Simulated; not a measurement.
# PdPtSe2: one candidate of a structure search, part 2 of 3

Where does this trial cell of PdPtSe2 go when cell and atoms are let free?

DFT PBE, scalar-relativistic, plane waves, PAW.

## 5. Coarse relaxation, continued

The end of the coarse run is made exact in the group found at a tolerance of 0.06 Å and reduced to its primitive cell.

input.yaml

```yaml
crystal:
  lattice:
    - [5.0461817074, 0.0, 0.0]
    - [0.0, 5.0461817074, 0.0]
    - [0.0, 0.0, 2.8555292188]
  atoms:
    - { symbol: Pd, position: [0.5, 0.5, 0.5] }
    - { symbol: Pt, position: [0.0, 0.0, 0.0] }
    - { symbol: Se, position: [0.5, 0.0, 0.0] }
    - { symbol: Se, position: [0.0, 0.5, 0.0] }
basis:
  ecutwfc: 420
kpoints:
  mp_grid: { grid: [4, 4, 6] }
hamiltonian:
  xc: pbe
scf:
  occupations: { method: gaussian, width: 0.1 }
  lower_state_search: "off"
output:
  forces: true
  stress: true
  eigenvalues: true
relax:
  adjacent_minimum: "off"
  f_tol: 0.04
  max_steps: 70
  cell: { stress_tol: 0.4 }
```

Launch:

```
$ dft run input.yaml --threads 1 --pin off --max-ram 2560MiB --backend cpu --events-out ev --progress --plain --runs-dir out
```

Output (excerpt; [...] marks lines left out):

```text
Warning: RAYON_NUM_THREADS=1 ignored (pool sized by the plan → 1); use --threads N
[...]
Pseudopotentials: kind: paw
Pseudopotential: Pd, paw, valence charge 18, recommended cutoff 420 eV (normal), Pd.paw
Pseudopotential: Pt, paw, valence charge 18, recommended cutoff 420 eV (normal), Pt.paw
Pseudopotential: Se, paw, valence charge 16, recommended cutoff 420 eV (normal), Se.paw
Functional definition: PBE
[...]
Crystal: 4 atoms, lattice volume = 72.713 Å³
[...]
  cell:  # Å, volume = 73.0062 Å³
    - [5.0089435458304825, 2.328444609643299e-34, 0.0]
    - [2.328444609643299e-34, 5.0089435458304825, 0.0]
    - [0.0, 0.0, 2.90982944987022]
  atoms:
    - { symbol: Pd, position: [0.5, 0.5, 0.5] }
    - { symbol: Pt, position: [-1.3671210523372844e-34, 4.7483975481943847e-35, 0.0] }
    - { symbol: Se, position: [0.5, 2.8699106060515504e-35, 0.0] }
    - { symbol: Se, position: [4.310083928361057e-34, 0.5, 0.0] }
```


The steps of the relaxation:

| step | E - E(step 1) (eV/cell) | largest force component (eV/Å) | pressure (GPa) | volume (Å³) |
| --- | --- | --- | --- | --- |
| 1 | 0.0000 | 0.0000 | 0.16 | 72.71 |
| 2 | -0.0138 | 0.0000 | -0.56 | 73.59 |
| 3 | -0.0148 | 0.0000 | 0.29 | 73.01 |
| 4 | -0.0148 | 0.0000 | 0.29 | 73.01 |

Step 1 is the start. Step 4 repeats the geometry before it on a plane-wave basis chosen anew for that cell, so its energy need not be comparable with the rows above.

|  | before | after | change |
| --- | --- | --- | --- |
| a (Å) | 5.046 | 5.009 | -0.7 % |
| b (Å) | 5.046 | 5.009 | -0.7 % |
| c (Å) | 2.856 | 2.910 | +1.9 % |
| volume (Å³/atom) | 18.18 | 18.25 | +0.4 % |
| shortest distance (Å) | 2.523 | 2.504 | -0.7 % |
| space group (0.01 Å) | P4/mmm | P4/mmm | same |

The run keeps the 16 symmetry operations of the start, so it could not have lowered the symmetry.

## 6. Spin check on a coarse mesh

input.yaml

```yaml
crystal:
  lattice:
    - [5.0089435458, 0.0, 0.0]
    - [0.0, 5.0089435458, 0.0]
    - [0.0, 0.0, 2.9098294499]
  atoms:
    - { symbol: Pd, position: [0.5, 0.5, 0.5], spin: 1.0 }
    - { symbol: Pt, position: [0.0, 0.0, 0.0], spin: 1.0 }
    - { symbol: Se, position: [0.5, 0.0, 0.0] }
    - { symbol: Se, position: [0.0, 0.5, 0.0] }
basis:
  ecutwfc: 420
kpoints:
  mp_grid: { grid: [4, 4, 6] }
hamiltonian:
  xc: pbe
scf:
  occupations: { method: gaussian, width: 0.1 }
  lower_state_search: "off"
output:
  forces: true
  stress: true
  eigenvalues: true
  populations: true
magnetization:
  spin_polarized: true
```

Launch:

```
$ dft run input.yaml --threads 1 --pin off --max-ram 2560MiB --backend cpu --events-out ev --progress --plain --runs-dir out
```

Output (excerpt; [...] marks lines left out):

```text
[...]
SCF converged after 15 iterations
Magnetization: -0.0000 μB (34.0000 up, 34.0000 down)
Absolute magnetization: 0.0000 μB (∫|ρ↑−ρ↓|, with the PAW one-centre terms)
Spin contamination: 0.0000 ħ² per cell (⟨S²⟩ above its minimum at these occupations)
[...]
        0.354165       0.000000       0.000000
        0.000000       0.354165       0.000000
        0.000000       0.000000       0.158003
  P = ⅓ Tr σ = 0.2888 GPa (2.888 kbar)
--- Band table (eV; the first three rows and the last of 48) ---
[...]
--- Löwdin populations: 4 sites ---
  site symbol       q [e]    m [muB]
     0     Pd     17.3185     0.0000
     1     Pt     17.7967     0.0000
     2     Se     16.2345    -0.0000
     3     Se     16.2345    -0.0000
  spilling = 0.006115 (of n_electrons = 68.000000)
```


By site:

| atom | Löwdin electrons |
| --- | --- |
| Pd1 | 17.32 |
| Pt2 | 17.80 |
| Se3 | 16.23 |
| Se4 | 16.23 |

The Löwdin counts miss 0.42 of the 68 electrons, which the atomic orbitals do not span, so they are no charges.

The same cell is solved with trial moments on Pd and Pt. The largest site moment that stays is 0.00 μB and the cell's total 0.00 μB. The workflow keeps spin only above 0.25 μB on a site, so the next run goes without spin.

## 7. Full relaxation

The end of the coarse run is made exact in the group found at a tolerance of 0.06 Å and reduced to its primitive cell.

input.yaml

```yaml
crystal:
  lattice:
    - [5.0089435458, 0.0, 0.0]
    - [0.0, 5.0089435458, 0.0]
    - [0.0, 0.0, 2.9098294499]
  atoms:
    - { symbol: Pd, position: [0.5, 0.5, 0.5] }
    - { symbol: Pt, position: [0.0, 0.0, 0.0] }
    - { symbol: Se, position: [0.5, 0.0, 0.0] }
    - { symbol: Se, position: [0.0, 0.5, 0.0] }
basis:
  ecutwfc: 420
kpoints:
  mp_grid: { grid: [10, 10, 16] }
hamiltonian:
  xc: pbe
scf:
  occupations: { method: gaussian, width: 0.1 }
output:
  forces: true
  stress: true
  eigenvalues: true
relax:
  adjacent_minimum: "off"
  f_tol: 0.01
  max_steps: 80
  cell: { stress_tol: 0.05 }
```

Launch:

```
$ dft run input.yaml --threads 1 --pin off --max-ram 2560MiB --backend cpu --events-out ev --progress --plain --runs-dir out
```

Output:

```text
Warning: RAYON_NUM_THREADS=1 ignored (pool sized by the plan → 1); use --threads N
[... 10 set-up lines as earlier in the session ...]
Crystal: 4 atoms, lattice volume = 73.006 Å³
Basis set: ecut = 420 eV, 1429 PW (Γ), exchange–correlation on 72×72×40 points (8 copies of the dense FFT grid, shifted against one another)
Bands: 41, of which v1, the nominal top of the filled ones, is band 34 counted from 1 (33 counted from 0)
[... 1 set-up line as earlier in the session ...]
Space group: P4/mmm (ITA 123), of the structure as read, at distance tolerance 4.2e-5 Å
k-points: 189 of 1600
[... 10 set-up lines as earlier in the session ...]
SCF iter   1: F=—  HF=-30433.863049 eV  |F-HF|=—  |Δ(HF+E_count)|=         —  Δρ=6.52e-3  dr2=4.92e-2  ethr=1.77e-3  ⟨swp⟩=5.5  Hψ=27872  notcnv=0  defer=11
preconditioner: auto → Kerker (q_TF=auto, 2.696 Å⁻¹)  [metal: Δε(μ)=0.012 eV  Ē_g=9.033 eV  σ=0.100 eV  W_gap=0.07  n_scr=22 (ndim 8)  ℏωp=24.6 eV  f_vac=0.000  D(μ)=1.45/eV (n_scr^D=8)]
SCF iter   2: F=—  HF=-30433.860011 eV  |F-HF|=—  |Δ(HF+E_count)|=   3.04e-3  Δρ=3.32e-3  dr2=1.67e-2  ethr=7.23e-5  ⟨swp⟩=1.0  Hψ=9262  notcnv=0  defer=15
SCF iter   3: F=—  HF=-30433.857792 eV  |F-HF|=—  |Δ(HF+E_count)|=   2.22e-3  Δρ=6.71e-4  dr2=1.05e-3  ethr=2.45e-5  ⟨swp⟩=1.1  Hψ=7424  notcnv=0  defer=16
SCF iter   4: F=—  HF=-30433.857604 eV  |F-HF|=—  |Δ(HF+E_count)|=   1.88e-4  Δρ=2.19e-4  dr2=8.24e-5  ethr=1.54e-6  ⟨swp⟩=2.4  Hψ=11634  notcnv=0  defer=16
SCF iter   5: F=—  HF=-30433.857543 eV  |F-HF|=—  |Δ(HF+E_count)|=   6.10e-5  Δρ=8.69e-5  dr2=1.04e-5  ethr=1.21e-7  ⟨swp⟩=2.0  Hψ=12094  notcnv=0  defer=16
SCF iter   6: F=—  HF=-30433.857541 eV  |F-HF|=—  |Δ(HF+E_count)|=   2.36e-6  Δρ=3.30e-5  dr2=1.15e-6  ethr=1.54e-8  ⟨swp⟩=2.0  Hψ=12147  notcnv=0  defer=16
SCF iter   7: F=—  HF=-30433.857541 eV  |F-HF|=—  |Δ(HF+E_count)|=   2.22e-7  Δρ=1.21e-5  dr2=1.32e-7  ethr=1.69e-9  ⟨swp⟩=2.0  Hψ=12170  notcnv=0  defer=16
SCF iter   8: F=-30433.857541 eV  HF=-30433.857541 eV  |F-HF|=2.11e-9  |Δ(HF+E_count)|=   1.83e-9  Δρ=3.80e-6  dr2=1.25e-8  ethr=1.47e-10  ⟨swp⟩=7.3  Hψ=26682  notcnv=0
SCF 1 converged in 8 iterations: F = -30433.857541 eV  dr2 = 1.25e-8
relax step   1: F+E_penalty+E_count = -30433.85754055 eV  Δ(F+E_penalty+E_count) = +0.000e0 eV  max|allowed force component| = 2.919e-29 eV/Å  Δτ_max = 0.0000 Å  P = +0.159 GPa  Ω = 73.006 Å³  (8 SCF iters, dr2 threshold 1.00e-7 eV, accepted)
Crystal: 4 atoms, lattice volume = 71.941 Å³
[... 2 set-up lines as earlier in the session ...]
iter 1 solved again at ethr=1.39e-5 eV; its pass at ethr=3.10e-3 eV (dr2=9.43e-3 eV) is discarded
SCF iter   1: F=—  HF=-30433.876601 eV  |F-HF|=—  |Δ(HF+E_count)|=         —  Δρ=3.34e-3  dr2=9.47e-3  ethr=1.39e-5  ⟨swp⟩=2.0  Hψ=41240  notcnv=0
preconditioner: auto → Kerker (q_TF=auto, 2.703 Å⁻¹)  [metal: Δε(μ)=0.014 eV  Ē_g=9.083 eV  σ=0.100 eV  W_gap=0.08  n_scr=22 (ndim 8)  ℏωp=24.8 eV  f_vac=0.000  D(μ)=1.85/eV (n_scr^D=8)]
SCF iter   2: F=—  HF=-30433.875693 eV  |F-HF|=—  |Δ(HF+E_count)|=   9.09e-4  Δρ=1.89e-3  dr2=3.75e-3  ethr=1.39e-5  ⟨swp⟩=1.0  Hψ=7749  notcnv=0
SCF iter   3: F=—  HF=-30433.875037 eV  |F-HF|=—  |Δ(HF+E_count)|=   6.55e-4  Δρ=3.63e-4  dr2=1.83e-4  ethr=5.52e-6  ⟨swp⟩=2.0  Hψ=9206  notcnv=0
SCF iter   4: F=—  HF=-30433.874983 eV  |F-HF|=—  |Δ(HF+E_count)|=   5.43e-5  Δρ=1.52e-4  dr2=1.10e-5  ethr=2.69e-7  ⟨swp⟩=2.0  Hψ=12806  notcnv=0
SCF iter   5: F=—  HF=-30433.874976 eV  |F-HF|=—  |Δ(HF+E_count)|=   7.07e-6  Δρ=5.15e-5  dr2=1.38e-6  ethr=1.62e-8  ⟨swp⟩=2.0  Hψ=12590  notcnv=0
SCF iter   6: F=-30433.874976 eV  HF=-30433.874976 eV  |F-HF|=6.86e-9  |Δ(HF+E_count)|=   3.37e-7  Δρ=1.22e-5  dr2=1.03e-7  ethr=5.88e-10  ⟨swp⟩=6.3  Hψ=33947  notcnv=0
SCF 2 converged in 6 iterations: F = -30433.874976 eV  dr2 = 1.03e-7
relax step   2: F+E_penalty+E_count = -30433.87497624 eV  Δ(F+E_penalty+E_count) = -1.744e-2 eV  max|allowed force component| = 2.611e-28 eV/Å  Δτ_max = 0.0000 Å  P = +1.109 GPa  Ω = 71.941 Å³  energy of the carried Pulay correction = +2.086e-4 eV  (6 SCF iters, dr2 threshold 4.00e-7 eV, accepted)
Crystal: 4 atoms, lattice volume = 73.191 Å³
Basis set: ecut = 420 eV, 1445 PW (Γ), exchange–correlation on 72×72×40 points (8 copies of the dense FFT grid, shifted against one another)
iter 1 solved again at ethr=1.71e-6 eV; its pass at ethr=3.10e-3 eV (dr2=1.16e-3 eV) is discarded
SCF iter   1: F=—  HF=-30433.878068 eV  |F-HF|=—  |Δ(HF+E_count)|=         —  Δρ=1.08e-3  dr2=1.16e-3  ethr=1.71e-6  ⟨swp⟩=2.0  Hψ=40042  notcnv=0
preconditioner: auto → Kerker (q_TF=auto, 2.695 Å⁻¹)  [metal: Δε(μ)=0.001 eV  Ē_g=8.961 eV  σ=0.100 eV  W_gap=0.00  n_scr=22 (ndim 8)  ℏωp=24.6 eV  f_vac=0.000  D(μ)=1.84/eV (n_scr^D=8)]
SCF iter   2: F=—  HF=-30433.878010 eV  |F-HF|=—  |Δ(HF+E_count)|=   5.79e-5  Δρ=6.43e-4  dr2=4.91e-4  ethr=1.71e-6  ⟨swp⟩=1.0  Hψ=7749  notcnv=0
SCF iter   3: F=—  HF=-30433.877955 eV  |F-HF|=—  |Δ(HF+E_count)|=   5.48e-5  Δρ=1.11e-4  dr2=2.29e-5  ethr=7.23e-7  ⟨swp⟩=1.2  Hψ=7787  notcnv=0
SCF iter   4: F=—  HF=-30433.877915 eV  |F-HF|=—  |Δ(HF+E_count)|=   4.04e-5  Δρ=4.43e-5  dr2=2.32e-6  ethr=3.37e-8  ⟨swp⟩=2.0  Hψ=12239  notcnv=0
iter 5 did not close the SCF: its close was put off for the readings that it lacked (scf_convergence_deferred on its scf_iter line)
SCF iter   5: F=-30433.877914 eV  HF=-30433.877914 eV  |F-HF|=1.33e-7  |Δ(HF+E_count)|=   7.18e-7  Δρ=1.89e-5  dr2=3.19e-7  ethr=3.41e-9  ⟨swp⟩=2.0  Hψ=12337  notcnv=0
SCF iter   6: F=-30433.877914 eV  HF=-30433.877914 eV  |F-HF|=2.98e-8  |Δ(HF+E_count)|=   9.07e-9  Δρ=6.00e-6  dr2=4.99e-8  ethr=4.69e-10  ⟨swp⟩=3.0  Hψ=30631  notcnv=0
SCF 3 converged in 6 iterations: F = -30433.877914 eV  dr2 = 4.99e-8
relax step   3: F+E_penalty+E_count = -30433.87791420 eV  Δ(F+E_penalty+E_count) = -2.938e-3 eV  max|allowed force component| = 2.848e-28 eV/Å  Δτ_max = 0.0000 Å  P = -0.816 GPa  Ω = 73.191 Å³  energy of the carried Pulay correction = -6.412e-5 eV  (6 SCF iters, dr2 threshold 4.00e-7 eV, accepted)
Crystal: 4 atoms, lattice volume = 72.688 Å³
iter 1 solved again at ethr=3.38e-7 eV; its pass at ethr=3.10e-3 eV (dr2=2.30e-4 eV) is discarded
SCF iter   1: F=—  HF=-30433.879396 eV  |F-HF|=—  |Δ(HF+E_count)|=         —  Δρ=4.88e-4  dr2=2.90e-4  ethr=3.38e-7  ⟨swp⟩=2.4  Hψ=33612  notcnv=0
preconditioner: auto → Kerker (q_TF=auto, 2.698 Å⁻¹)  [metal: Δε(μ)=0.016 eV  Ē_g=9.014 eV  σ=0.100 eV  W_gap=0.09  n_scr=22 (ndim 8)  ℏωp=24.6 eV  f_vac=0.000  D(μ)=1.86/eV (n_scr^D=8)]
SCF iter   2: F=—  HF=-30433.879341 eV  |F-HF|=—  |Δ(HF+E_count)|=   5.51e-5  Δρ=2.55e-4  dr2=8.48e-5  ethr=3.38e-7  ⟨swp⟩=1.0  Hψ=7749  notcnv=0
SCF iter   3: F=—  HF=-30433.879331 eV  |F-HF|=—  |Δ(HF+E_count)|=   9.15e-6  Δρ=5.72e-5  dr2=6.69e-6  ethr=1.25e-7  ⟨swp⟩=1.0  Hψ=7755  notcnv=0
SCF iter   4: F=—  HF=-30433.879330 eV  |F-HF|=—  |Δ(HF+E_count)|=   1.18e-6  Δρ=1.99e-5  dr2=8.69e-7  ethr=9.84e-9  ⟨swp⟩=2.0  Hψ=11410  notcnv=0
iter 5 did not close the SCF: its close was put off for the readings that it lacked (scf_convergence_deferred on its scf_iter line)
SCF iter   5: F=-30433.879330 eV  HF=-30433.879330 eV  |F-HF|=8.75e-8  |Δ(HF+E_count)|=   1.85e-7  Δρ=1.05e-5  dr2=1.43e-7  ethr=1.28e-9  ⟨swp⟩=2.0  Hψ=9691  notcnv=0
SCF iter   6: F=-30433.879330 eV  HF=-30433.879330 eV  |F-HF|=6.45e-9  |Δ(HF+E_count)|=   1.93e-8  Δρ=2.68e-6  dr2=1.05e-8  ethr=2.10e-10  ⟨swp⟩=2.7  Hψ=25860  notcnv=0
SCF 4 converged in 6 iterations: F = -30433.879330 eV  dr2 = 1.05e-8
relax step   4: F+E_penalty+E_count = -30433.87933004 eV  Δ(F+E_penalty+E_count) = -1.416e-3 eV  max|allowed force component| = 7.415e-29 eV/Å  Δτ_max = 0.0000 Å  P = -0.005 GPa  Ω = 72.688 Å³  energy of the carried Pulay correction = +4.818e-5 eV  (6 SCF iters, dr2 threshold 4.00e-7 eV, accepted)
[... 1 set-up line as earlier in the session ...]
iter 1 solved again at ethr=4.71e-8 eV; its pass at ethr=3.10e-3 eV (dr2=3.21e-5 eV) is discarded
SCF iter   1: F=—  HF=-30433.878978 eV  |F-HF|=—  |Δ(HF+E_count)|=         —  Δρ=2.69e-4  dr2=1.26e-6  ethr=4.71e-8  ⟨swp⟩=3.0  Hψ=45501  notcnv=0
preconditioner: auto → Kerker (q_TF=auto, 2.698 Å⁻¹)  [metal: Δε(μ)=0.012 eV  Ē_g=9.016 eV  σ=0.100 eV  W_gap=0.07  n_scr=22 (ndim 8)  ℏωp=24.6 eV  f_vac=0.000  D(μ)=1.85/eV (n_scr^D=8)]
SCF iter   2: F=—  HF=-30433.879169 eV  |F-HF|=—  |Δ(HF+E_count)|=   1.91e-4  Δρ=1.37e-4  dr2=3.22e-7  ethr=1.85e-9  ⟨swp⟩=1.1  Hψ=7761  notcnv=0
SCF iter   3: F=—  HF=-30433.879247 eV  |F-HF|=—  |Δ(HF+E_count)|=   7.83e-5  Δρ=2.78e-6  dr2=1.65e-9  ethr=4.74e-10  ⟨swp⟩=1.5  Hψ=8295  notcnv=0
SCF iter   4: F=—  HF=-30433.879247 eV  |F-HF|=—  |Δ(HF+E_count)|=   1.69e-8  Δρ=8.01e-7  dr2=6.25e-10  ethr=2.43e-12  ⟨swp⟩=2.0  Hψ=13807  notcnv=0
SCF iter   5: F=—  HF=-30433.879247 eV  |F-HF|=—  |Δ(HF+E_count)|=  4.37e-11  Δρ=4.12e-7  dr2=2.79e-10  ethr=1.00e-12  ⟨swp⟩=2.0  Hψ=12897  notcnv=0
SCF iter   6: F=—  HF=-30433.879247 eV  |F-HF|=—  |Δ(HF+E_count)|=  3.64e-12  Δρ=1.38e-7  dr2=4.20e-11  ethr=1.00e-12  ⟨swp⟩=1.0  Hψ=7749  notcnv=0
SCF iter   7: F=-30433.879247 eV  HF=-30433.879247 eV  |F-HF|=0.00e0  |Δ(HF+E_count)|=  3.64e-12  Δρ=3.85e-8  dr2=2.40e-12  ethr=1.00e-12  ⟨swp⟩=3.6  Hψ=22202  notcnv=0
SCF 5 converged in 7 iterations: F = -30433.879247 eV  dr2 = 2.40e-12
relax step   5: F+E_penalty+E_count = -30433.87924725 eV  Δ(F+E_penalty+E_count) = +8.279e-5 eV  max|allowed force component| = 1.952e-29 eV/Å  Δτ_max = 0.0000 Å  P = -0.004 GPa  Ω = 72.688 Å³  stress off target by 3.26e-2 GPa  SCF on the basis re-selected at this cell (its energy is not comparable with the rows above)  (7 SCF iters)
basis re-selected at this cell: Δ(F+E_penalty+E_count) = +8.279e-5 eV, ΔP = +0.001 GPa vs the last step (what re-selecting the basis moved, of the pressure what is left beyond the Pulay correction that the steps carried, after the strain that the cell walked since its last selection, with what the two solves' SCF thresholds leave and, on support functions, any second-order correction that the steps lacked; it is no measure of the basis error at this ecutwfc). This SCF's stress stands 3.26e-2 GPa from its target on what of the cell is left free (relax.cell.stress_tol is 5.00e-2 GPa) and its largest allowed force component is 1.95e-29 eV/Å (relax.f_tol is 1.00e-2 eV/Å): within both
SCF converged after 7 iterations
Free energy (F): -30433.879247 eV
Harris-Foulkes:  -30433.879247 eV  (|F-HF|=0.00e0)
Internal energy: -30433.870001 eV  (E = F + TS)
E sigma→0 (E₀):  -30433.874624 eV
Entropy (-TS):   -0.009246 eV (-2.312 meV/atom)
Fermi energy:    15.167789 eV
--- Per-component energies (eV) ---
  E_band       = -1061.970838
  E_kinetic    = 1388.130320
  E_local      = -7873.451296  (includes V_loc(G=0)·N_el)
  E_nonlocal   = -766.733682
  E_hartree    = 3543.987308
  E_xc         = -637.337562
  E_vxc        = -708.880750  (∫ρ·V_xc dr)
  E_paw        = -17032.007130  (= ΣΔE_a)
  E_vpaw       = -189.009218  (= ΣTr[D̂ρ^β])
  E_aug_tail   = -0.000863  (compensation charges beyond the density's cutoff)
  E_ewald      = -9056.457097
  E_smearing   = -0.009246  (= −TS)
  E_closure    = -0.000000  (closes the sum)
  Σ components = -30433.879247   (vs F -30433.879247, Δ=0.00e0)
--- Forces (eV/Å), atoms counted from 1 ---
  atom   1  Pd     0.00000000     0.00000000     0.00000000
  atom   2  Pt     0.00000000     0.00000000     0.00000000
  atom   3  Se    -0.00000000    -0.00000000     0.00000000
  atom   4  Se     0.00000000    -0.00000000     0.00000000
  max |Σ_I F_I| component: 2.29e-29 eV/Å
--- Stress (GPa, compression-positive) ---
        0.010259       0.000000       0.000000
        0.000000       0.010259       0.000000
        0.000000       0.000000      -0.032607
  P = ⅓ Tr σ = -0.0040 GPa (-0.040 kbar)
--- Band table (eV; the first three rows and the last of 189) ---
  k-point 0: bands = ["-82.9577", "-68.6986", "-37.2919", "-37.2919", "-36.9930", "-34.4491", "-34.4491", "-34.4003", "-33.5956", "-33.5950", "-33.5746", "-33.5746", "-33.5676", "-33.5676", "-33.5545", "-33.5541", "-33.5521", "-33.5499", "-0.2738", "0.7916", "9.6407", "9.6407", "10.4459", "11.3496", "11.4763", "12.3378", "12.4694", "12.4694", "13.4040", "13.5414", "13.5414", "13.8373", "13.8373", "13.8714", "14.2039", "16.1435", "16.8562", "17.5878", "23.6187", "24.6997", "25.9038"]
  k-point 1: bands = ["-82.9574", "-68.6981", "-37.2913", "-37.2913", "-37.0000", "-34.4486", "-34.4486", "-34.4062", "-33.5948", "-33.5941", "-33.5748", "-33.5748", "-33.5678", "-33.5678", "-33.5544", "-33.5541", "-33.5521", "-33.5499", "-0.2175", "0.8446", "9.6634", "9.6634", "10.5547", "11.3769", "11.5672", "12.3297", "12.4298", "12.4298", "13.4034", "13.5181", "13.5181", "13.8595", "13.8739", "13.8739", "14.2080", "15.9427", "16.6830", "17.1705", "23.6371", "25.2818", "26.0277"]
  k-point 2: bands = ["-82.9566", "-68.6969", "-37.2895", "-37.2895", "-37.0199", "-34.4472", "-34.4472", "-34.4229", "-33.5923", "-33.5917", "-33.5753", "-33.5753", "-33.5684", "-33.5684", "-33.5543", "-33.5540", "-33.5520", "-33.5498", "-0.0513", "1.0012", "9.7273", "9.7273", "10.8484", "11.4567", "11.8249", "12.2880", "12.3189", "12.3189", "13.4001", "13.4171", "13.4171", "13.8115", "14.0282", "14.0282", "14.1584", "15.2350", "16.2186", "16.6541", "23.6935", "25.4503", "25.4503"]
  k-point 188: bands = ["-82.9504", "-68.6870", "-37.2787", "-37.2787", "-37.1751", "-34.5522", "-34.4348", "-34.4348", "-33.5808", "-33.5805", "-33.5734", "-33.5733", "-33.5723", "-33.5723", "-33.5507", "-33.5507", "-33.5497", "-33.5497", "2.5880", "2.5880", "8.7217", "8.7217", "8.8505", "9.7350", "10.1319", "12.6003", "12.6003", "12.8991", "12.9022", "12.9022", "12.9195", "13.4297", "14.0537", "14.8451", "16.4960", "16.5518", "18.0262", "19.3803", "23.3077", "23.3077", "23.9288"]
--- Relaxed structure (4 steps of the walk, 4 accepted, 1 SCFs on fresh bases) ---
  F+E_penalty+E_count = -30433.87924725 eV   max|allowed force component| = 1.952e-29 eV/Å   (the final SCF, on the basis selected at the relaxed cell)
  cell:  # Å, volume = 72.6878 Å³
    - [5.0529315434519315, 0.0, 0.0]
    - [0.0, 5.0529315434519315, 0.0]
    - [0.0, 0.0, 2.846914875599664]
  atoms:
    - { symbol: Pd, position: [0.5, 0.5, 0.5] }
    - { symbol: Pt, position: [-1.545502664582109e-34, 3.7548655602092056e-37, 0.0] }
    - { symbol: Se, position: [0.5, 1.0288331634973222e-35, 0.0] }
    - { symbol: Se, position: [-4.956422539476152e-36, 0.5, 0.0] }
```


Step by step:

```
step  energy from step 1 (eV/cell)  largest force component (eV/Å)  pressure (GPa)  volume (Å³)
   1                        0.0000                          0.0000            0.16        73.01
   2                       -0.0174                          0.0000            1.11        71.94
   3                       -0.0204                          0.0000           -0.82        73.19
   4                       -0.0218                          0.0000            0.00        72.69
   5                       -0.0217                          0.0000            0.00        72.69
```

Step 1 is the start. Step 5 repeats the geometry before it on a plane-wave basis chosen anew for that cell, so its energy need not be comparable with the rows above.

|  | before | after | change |
| --- | --- | --- | --- |
| a (Å) | 5.009 | 5.053 | +0.9 % |
| b (Å) | 5.009 | 5.053 | +0.9 % |
| c (Å) | 2.910 | 2.847 | -2.2 % |
| volume (Å³/atom) | 18.25 | 18.17 | -0.4 % |
| shortest distance (Å) | 2.504 | 2.526 | +0.9 % |
| space group (0.01 Å) | P4/mmm | P4/mmm | same |

Forces and stress were held to the start's 16 operations: a distortion of lower symmetry was not tested.

(Continued in part 3 of 3.)

Timing: 7 of the runs behind this (inputs of 4 atoms) took 3.3 s to 2.8 min of wall time each (median 20 s), on one thread of Arm Neoverse V2. Of these: PBE single point (3 runs), 3.3 to 16 s each; PBE cell relaxation (3 runs), 20 s to 2.8 min each. The times give a sense of scale, and aren't a controlled comparison. The hosts were shared, so the times are rough. The program was a development build.
